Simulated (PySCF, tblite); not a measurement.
# C4H7OSSe radical: geometry, infrared bands and EPR parameters

What infrared bands and EPR parameters should C4H7OSSe radical (`[CH2][Se@](=O)CC(C)=S`) show?

Computed with tblite 0.8.0 and PySCF 2.14.0, with density-fitted response routines of our own, on a single molecule in the gas phase. Atoms are numbered from 0 throughout.

**1. Starting geometry**

14 atoms, charge 0, multiplicity 2; geometry from: force field or distance geometry start.

Bonds of the start (Å): C0–Se1 1.96, Se1–O2 1.64, Se1–C3 1.95, C3–C4 1.50, C4–C5 1.50, C4–S6 1.45, C0–H7 1.11, C0–H8 1.11, C3–H9 1.12, C3–H10 1.12, C5–H11 1.11, C5–H12 1.11, C5–H13 1.11.

**2. Optimising the geometry with GFN2-xTB**

Job settings and geometry (Å):

```
{"job": {"kind": "relax", "xc": "GFN2-xTB", "basis": "xTB"}, "charge": 0, "multiplicity": 2}
C      2.816300     0.296600     0.362700
Se     1.391400     0.590700    -0.953800
O      0.855200     1.885400    -0.097500
C      0.182800    -0.603000     0.010600
C     -1.210900    -0.526400    -0.544800
C     -2.319800     0.150600     0.210400
S     -1.502900    -1.130700    -1.828000
H      3.606500     1.068400     0.231700
H      3.248500    -0.714300     0.223900
H      0.175600    -0.340900     1.101200
H      0.561300    -1.654500    -0.055100
H     -2.746800     0.977500    -0.388100
H     -3.122300    -0.578200     0.461300
H     -1.935800     0.578400     1.163600
```

Command:

```console
OMP_NUM_THREADS=1 python probes_run.py task.json out
```

This one command runs all jobs of the session in turn.

Output:

```text
step      E/eV     max force
  0    -609.95023   12.591
  1    -610.87899    5.431
  2    -611.31035    3.190
  3    -611.59865    2.328
  4    -611.67825    0.878
  5    -611.73557    0.579
  6    -611.76661    0.425
  7    -611.77938    0.392
  8    -611.79608    0.379
  9    -611.81202    0.365
 10    -611.83132    0.423
 11    -611.84884    0.366
 12    -611.86239    0.205
 13    -611.87051    0.204
 14    -611.87616    0.217
 15    -611.88087    0.180
 16    -611.88404    0.122
 17    -611.88660    0.125
 18    -611.88928    0.160
 19    -611.89224    0.197
 20    -611.89572    0.189
 21    -611.89973    0.169
 22    -611.90431    0.194
 23    -611.90957    0.258
 24    -611.91465    0.224
 25    -611.91797    0.122
 26    -611.91992    0.092
 27    -611.92133    0.119
 28    -611.92227    0.127
 29    -611.92316    0.093
 30    -611.92410    0.079
 31    -611.92562    0.076
 32    -611.92659    0.097
 33    -611.92775    0.076
 34    -611.92859    0.076
 35    -611.92943    0.076
 36    -611.93017    0.059
 37    -611.93065    0.054
 38    -611.93094    0.047
 39    -611.93119    0.041
 40    -611.93148    0.043
 41    -611.93183    0.053
 42    -611.93219    0.056
 43    -611.93252    0.057
 44    -611.93284    0.054
 45    -611.93320    0.049
 46    -611.93357    0.050
 47    -611.93393    0.049
 48    -611.93430    0.057
 49    -611.93478    0.064
 50    -611.93545    0.069
 51    -611.93616    0.077
 52    -611.93677    0.070
 53    -611.93741    0.076
 54    -611.93829    0.081
 55    -611.93936    0.074
 56    -611.94030    0.067
 57    -611.94082    0.053
 58    -611.94114    0.045
 59    -611.94152    0.043
 60    -611.94200    0.049
 61    -611.94255    0.059
 62    -611.94310    0.073
 63    -611.94378    0.067
 64    -611.94488    0.113
 65    -611.94619    0.114
 66    -611.94832    0.099
 67    -611.94991    0.093
 68    -611.95067    0.088
 69    -611.95204    0.095
 70    -611.95383    0.119
 71    -611.95624    0.144
 72    -611.95844    0.130
 73    -611.95346    0.486
 74    -611.96093    0.090
 75    -611.96201    0.088
 76    -611.95951    0.427
 77    -611.96584    0.084
 78    -611.96733    0.081
 79    -611.96809    0.280
 80    -611.97046    0.083
 81    -611.97129    0.080
 82    -611.97340    0.105
 83    -611.97436    0.088
 84    -611.97709    0.111
 85    -611.97906    0.115
 86    -611.98075    0.113
 87    -611.98208    0.095
 88    -611.98346    0.105
 89    -611.98505    0.107
 90    -611.98714    0.126
 91    -611.98947    0.064
 92    -611.99049    0.061
 93    -611.99096    0.054
 94    -611.99124    0.052
 95    -611.99166    0.043
 96    -611.99261    0.046
 97    -611.99295    0.041
 98    -611.99316    0.032
 99    -611.99329    0.034
100    -611.99350    0.036
101    -611.99374    0.037
102    -611.99400    0.037
103    -611.99434    0.049
104    -611.99496    0.064
105    -611.99604    0.101
106    -611.99763    0.119
107    -611.99925    0.096
108    -612.00031    0.065
109    -612.00082    0.085
110    -612.00140    0.063
111    -612.00211    0.063
112    -612.00300    0.072
113    -612.00374    0.090
114    -612.00451    0.081
115    -612.00531    0.065
116    -612.00594    0.037
117    -612.00623    0.034
118    -612.00638    0.029
119    -612.00648    0.029
120    -612.00658    0.027
121    -612.00672    0.038
122    -612.00699    0.044
123    -612.00746    0.051
124    -612.00820    0.066
125    -612.00919    0.095
126    -612.01020    0.105
127    -612.00930    0.237
128    -612.01174    0.083
129    -612.01229    0.100
130    -612.01327    0.078
131    -612.01439    0.092
132    -612.01469    0.045
133    -612.01493    0.044
134    -612.01507    0.043
135    -612.01527    0.043
136    -612.01545    0.050
137    -612.01567    0.057
138    -612.01598    0.059
139    -612.01644    0.053
140    -612.01692    0.059
141    -612.01730    0.063
142    -612.01757    0.053
143    -612.01782    0.042
144    -612.01817    0.043
145    -612.01860    0.056
146    -612.01903    0.054
147    -612.01933    0.039
148    -612.01950    0.029
149    -612.01957    0.020
150    -612.01960    0.014
151    -612.01963    0.009
```

Step by step: (not every step is listed)

| step | energy from step 0 (eV) | largest force (eV/Å) |
| --- | --- | --- |
| 0 | 0.0000 | 12.5911 |
| 1 | -0.9288 | 5.4307 |
| 2 | -1.3601 | 3.1903 |
| 3 | -1.6484 | 2.3284 |
| 4 | -1.7280 | 0.8777 |
| 5 | -1.7853 | 0.5788 |
| 6 | -1.8164 | 0.4249 |
| 7 | -1.8291 | 0.3924 |
| 8 | -1.8458 | 0.3793 |
| 21 | -1.9495 | 0.1694 |
| 34 | -1.9784 | 0.0760 |
| 47 | -1.9837 | 0.0486 |
| 60 | -1.9918 | 0.0486 |
| 73 | -2.0032 | 0.4856 |
| 86 | -2.0305 | 0.1126 |
| 99 | -2.0431 | 0.0336 |
| 112 | -2.0528 | 0.0723 |
| 125 | -2.0590 | 0.0950 |
| 138 | -2.0657 | 0.0590 |
| 146 | -2.0688 | 0.0544 |
| 147 | -2.0691 | 0.0393 |
| 148 | -2.0693 | 0.0291 |
| 149 | -2.0693 | 0.0201 |
| 150 | -2.0694 | 0.0145 |
| 151 | -2.0694 | 0.0087 |

Close pairs (by a distance rule), those that changed most:

| bond | before (Å) | after (Å) | change (Å) |
| --- | --- | --- | --- |
| Se1–C3 | 1.953 | 2.164 | +0.210 |
| C4–S6 | 1.448 | 1.649 | +0.201 |
| C0–Se1 | 1.962 | 1.818 | -0.145 |
| C3–C4 | 1.502 | 1.438 | -0.065 |
| Se1–O2 | 1.642 | 1.597 | -0.045 |
| C0–H7 | 1.112 | 1.077 | -0.035 |
| C0–H8 | 1.108 | 1.074 | -0.034 |
| C3–H10 | 1.119 | 1.086 | -0.033 |

The final coordinates are the input of the step that follows.

**3. Vibrational analysis with GFN2-xTB**

Job settings and geometry (Å):

```
{"job": {"kind": "ir", "xc": "GFN2-xTB", "basis": "xTB"}, "charge": 0, "multiplicity": 2}
C      2.751579     0.275607     0.367893
Se     1.366320     0.584523    -0.767439
O      0.647615     1.905997    -0.229927
C      0.031551    -0.961204    -0.052952
C     -1.266011    -0.613821    -0.565026
C     -2.091390     0.335875     0.218354
S     -1.750888    -1.180023    -2.035772
H      3.018414     1.062503     1.053387
H      3.498413    -0.443078     0.085370
H      0.152611    -0.867974     1.025594
H      0.470429    -1.865630    -0.463881
H     -3.048769     0.519004    -0.260888
H     -2.248700    -0.027111     1.233540
H     -1.531852     1.274859     0.289932
```

Output:

```text
mode    cm-1     km/mol
  1      40.4      4.87
  2      54.2      2.51
  3     127.0      3.81
  4     150.0      0.05
  5     187.9      1.03
  6     211.8      6.92
  7     251.0      5.30
  8     284.0      9.69
  9     343.0      2.14
 10     358.3      4.40
 11     377.0     12.78
 12     473.0     29.46
 13     534.8     72.53
 14     687.7      6.91
 15     758.1      4.64
 16     776.5      4.67
 17     792.6     25.36
 18     847.5    151.60
 19     948.7      4.65
 20     981.0      9.64
 21     990.6     17.26
 22    1028.3      3.75
 23    1221.0     10.55
 24    1254.6     61.67
 25    1296.8      1.43
 26    1370.8     37.31
 27    1397.5      4.53
 28    1431.8     12.66
 29    1454.4      5.62
 30    2944.1     10.65
 31    2973.8      1.82
 32    3007.7      3.31
 33    3025.9      7.09
 34    3060.8      3.44
 35    3074.3     15.25
 36    3143.2      4.44
```

Which atoms move in the most intense modes:

| cm⁻¹ | km/mol | atoms |
| --- | --- | --- |
| 473 | 29.5 | C4 46 %, H8 15 % |
| 535 | 72.5 | H8 27 %, H7 21 %, C3 15 %, C4 14 % |
| 793 | 25.4 | H7 40 %, H8 35 %, C0 19 % |
| 848 | 151.6 | O2 83 %, Se1 15 % |
| 991 | 17.3 | H9 34 %, H10 27 %, H13 12 % |
| 1255 | 61.7 | C4 62 %, H10 14 %, C5 10 % |
| 1371 | 37.3 | H13 38 %, H12 29 %, C5 16 %, H11 16 % |
| 3074 | 15.2 | H7 69 %, H8 26 % |

**4. EPR parameters: B3LYP/def2-TZVP-core+pcH-1**

The job, as its differences from that of step 3:

```diff
@@ -1,2 +1,2 @@
-{"job": {"kind": "ir", "xc": "GFN2-xTB", "basis": "xTB"}, "charge": 0, "multiplicity": 2}
+{"job": {"kind": "epr", "basis": "pcH-1"}, "charge": 0, "multiplicity": 2}
 C      2.751579     0.275607     0.367893
```

Level: UKS B3LYP, def2-TZVP-core on Se, pcH-1 on C H O S, non-relativistic, mean-field spin-orbit, GIAO.

Output:

```text
UKS, coarse grid
  cycle   1  E = -3031.25989322  |g| = 1.67e+00
  cycle   2  E = -3027.99379179  |g| = 2.60e+00
  cycle   3  E = -3030.75259577  |g| = 1.37e+00
  cycle   4  E = -3031.50288156  |g| = 3.27e-01
  cycle   5  E = -3031.51635317  |g| = 2.53e-01
  cycle   6  E = -3031.54506718  |g| = 7.25e-02
  cycle   7  E = -3031.54739330  |g| = 3.66e-02
  cycle   8  E = -3031.54802581  |g| = 1.30e-02
  cycle   9  E = -3031.54810689  |g| = 6.82e-03
  cycle  10  E = -3031.54813238  |g| = 2.61e-03
  cycle  11  E = -3031.54813766  |g| = 7.14e-04
UKS, final grid
  cycle   1  E = -3031.54816235  |g| = 8.80e-04
  cycle   2  E = -3031.54816176  |g| = 1.55e-03
  cycle   3  E = -3031.54816279  |g| = 3.64e-04
  cycle   4  E = -3031.54816285  |g| = 8.51e-05
  cycle   5  E = -3031.54816287  |g| = 8.01e-05
  cycle   6  E = -3031.54816288  |g| = 2.93e-05
E = -3031.54816288 Eh   <S^2> = 0.7752 (exact 0.7500)
g shifts (ppm)      1          2          3
  rmc          -149       -149       -149
  gc             18         17         31
  oz_so       -8543       2469      14950
  total       -8672       2337      14834
hyperfine (MHz)  atom isotope    a_iso     a_fc   dipolar eigenvalues
    0   13C      92.96      92.88    -67.47    -66.73    134.19
    1  77Se     180.71     178.88    -83.48      9.63     73.85
    2   17O       2.39       2.04    -12.15     -3.33     15.48
    3   13C      61.10      61.34    -16.39    -15.70     32.09
    4   13C      -6.97      -7.10     -9.49      2.54      6.96
    5   13C       1.18       1.16     -0.63      0.02      0.60
    6   33S       3.91       2.97    -16.75    -13.02     29.78
    7    1H     -51.57     -51.67    -31.80     -1.53     33.33
    8    1H     -45.66     -45.69    -31.60     -1.75     33.35
    9    1H     -12.37     -12.38     -9.07      1.38      7.69
   10    1H     -15.34     -15.30     -6.69     -1.03      7.72
   11    1H      -0.63      -0.64     -0.73     -0.15      0.88
   12    1H      -6.87      -6.87     -1.03     -0.53      1.56
   13    1H      -3.90      -3.91     -1.21     -0.74      1.95
```

Wall time 5.8 min (1 thread of Arm Neoverse N1, shared host); peak memory 1.3 GiB.

Principal g values 1.99365, 2.00466, 2.01715; g(iso) = 2.00515, against 2.00232 for a free electron.

Hyperfine couplings; where a row names several nuclei, a(iso) is their mean (it holds for fast rotation or exchange) and the dipolar term the largest among them:

| nuclei | isotope | a(iso) (MHz) | a(iso) (G, at g = 2.0023) | largest dipolar term (MHz) |
| --- | --- | --- | --- | --- |
| Se1 | 77Se | 180.7 | 64.5 | -83.5 |
| C0 | 13C | 93.0 | 33.2 | 134.2 |
| C3 | 13C | 61.1 | 21.8 | 32.1 |
| H7, H8 | 1H | -48.6 | -17.3 | 33.3 |
| H10 | 1H | -15.3 | -5.5 | 7.7 |
| H9 | 1H | -12.4 | -4.4 | -9.1 |
| C4 | 13C | -7.0 | -2.5 | -9.5 |
| S6 | 33S | 3.9 | 1.4 | 29.8 |
| H11, H12, H13 | 1H | -3.8 | -1.4 | 1.9 |
| O2 | 17O | 2.4 | 0.9 | 15.5 |
| C5 | 13C | 1.2 | 0.4 | -0.6 |

Mulliken spin populations:

C0 0.87; Se1 -0.04; O2 -0.02; C3 0.17; C4 -0.06; C5 0.01; S6 0.15; H7 -0.04; H8 -0.03; H9 0.00; H10 -0.01; H11 0.00; H12 0.00; H13 0.00

In first order the couplings over 0.8 MHz of 1H give 48 distinct lines over 48.7 G, if the averaged nuclei exchange fast; the same motion can average rows kept apart here too.

The fields below are evaluated on a grid from the run's orbitals.

ELF in a plane through or near 7 of the atoms.

Ten even steps from '0' (0.00) to '9' (1.00):
```
0000000000000000000000000000
0000000000000000000000000000
0000000000000000000000000000
0000000000000000000000000000
0000000000122100242000000000
0000037400245300897100000000
0000399930156403998446300000
0000399950123203998689820000
0000169864222001563499940000
0000146538533111571599930000
0001799567457767468422000000
0003999853247349216200000000
0003999820027538657420000000
0000699400049973367543100000
0000001000089970145553100000
0000000000079930145431000000
0000000000024200133210000000
0000000000000000011100000000
0000000000000000000000000000
0000000000000000000000000000
```
The map spans 12.1 Å across and 9.0 Å up, centred on the molecule. Atoms in the plane (x, y in Å): C0 (-2.8, 0.2), C4 (1.3, -0.7), C5 (2.0, 0.6), H7 (-3.2, 1.1), H8 (-3.5, -0.7), H11 (3.0, 0.6), H13 (1.4, 1.4).

log10 of the density (e/Å³) in the same plane.

Ten even steps from '0' (-4.0) to '9' (1.9):
```
0000000000000000000000000000
0000000000000000000000000000
0000000000011000000000000000
0000000111222221222110000000
0000112222344333333221100000
0001233333444444444432210000
0012345544455545666554321000
0012356655555545677665431000
0013456766555445678775431000
0023456976655555677765431000
0023467766666666776654321000
0023467655556777776543320000
0013455544456776666543320000
0012344433456666565543320000
0000122222345654455543210000
0000011111234444444443210000
0000000001123333344332100000
0000000000012222233321100000
0000000000000001111110000000
0000000000000000000000000000
```
The map spans 12.1 Å across and 9.0 Å up, centred on the molecule. Atoms in the plane (x, y in Å): C0 (-2.8, 0.2), C4 (1.3, -0.7), C5 (2.0, 0.6), H7 (-3.2, 1.1), H8 (-3.5, -0.7), H11 (3.0, 0.6), H13 (1.4, 1.4).

On the surface of density 0.002 e/bohr³ the electrostatic potential runs from -1.67 V near O2 to 1.64 V near H8.

The spin density lies nearest to C0 47 %; S6 11 %; C3 10 %; Se1 8 % (both signs).

**5. Results**

| quantity | value |
| --- | --- |
| strongest single infrared mode (GFN2-xTB) | 848 cm⁻¹, 152 km/mol |
| zero-point energy (GFN2-xTB) | 59.8 kcal/mol |
| g(iso) (B3LYP) | 2.00515 |
| ⟨S²⟩ | 0.775 (exact 0.75) |
| largest a(iso) (averaged by class) | 77Se on Se1, 180.7 MHz |
| potential on the surface of density 0.002 e/bohr³, 1st and 99th percentile | -1.67 V and 1.64 V |

Over 151 steps the energy fell by 2.069 eV; of the close pairs, Se1–C3 changed most, 1.953 to 2.164 Å. All 36 modes are real, so the xTB geometry is a minimum. The strongest single mode, at 848 cm⁻¹, moves mainly O2. GFN2-xTB is a fitted tight-binding method: band positions and strengths are rough. Its intensities can rank the bands wrongly. C0 carries the largest spin population, 0.87 e. The isotropic g lies 2.8 ppt above the free-electron value. The hyperfine terms hold no scalar relativity, which the heavier nuclei need. The conformer search (at its own cheap level) found a structure 20.8 kcal/mol lower, too far down for a turn about a bond: it may have other bonds, so these spectra needn't be the molecule's.
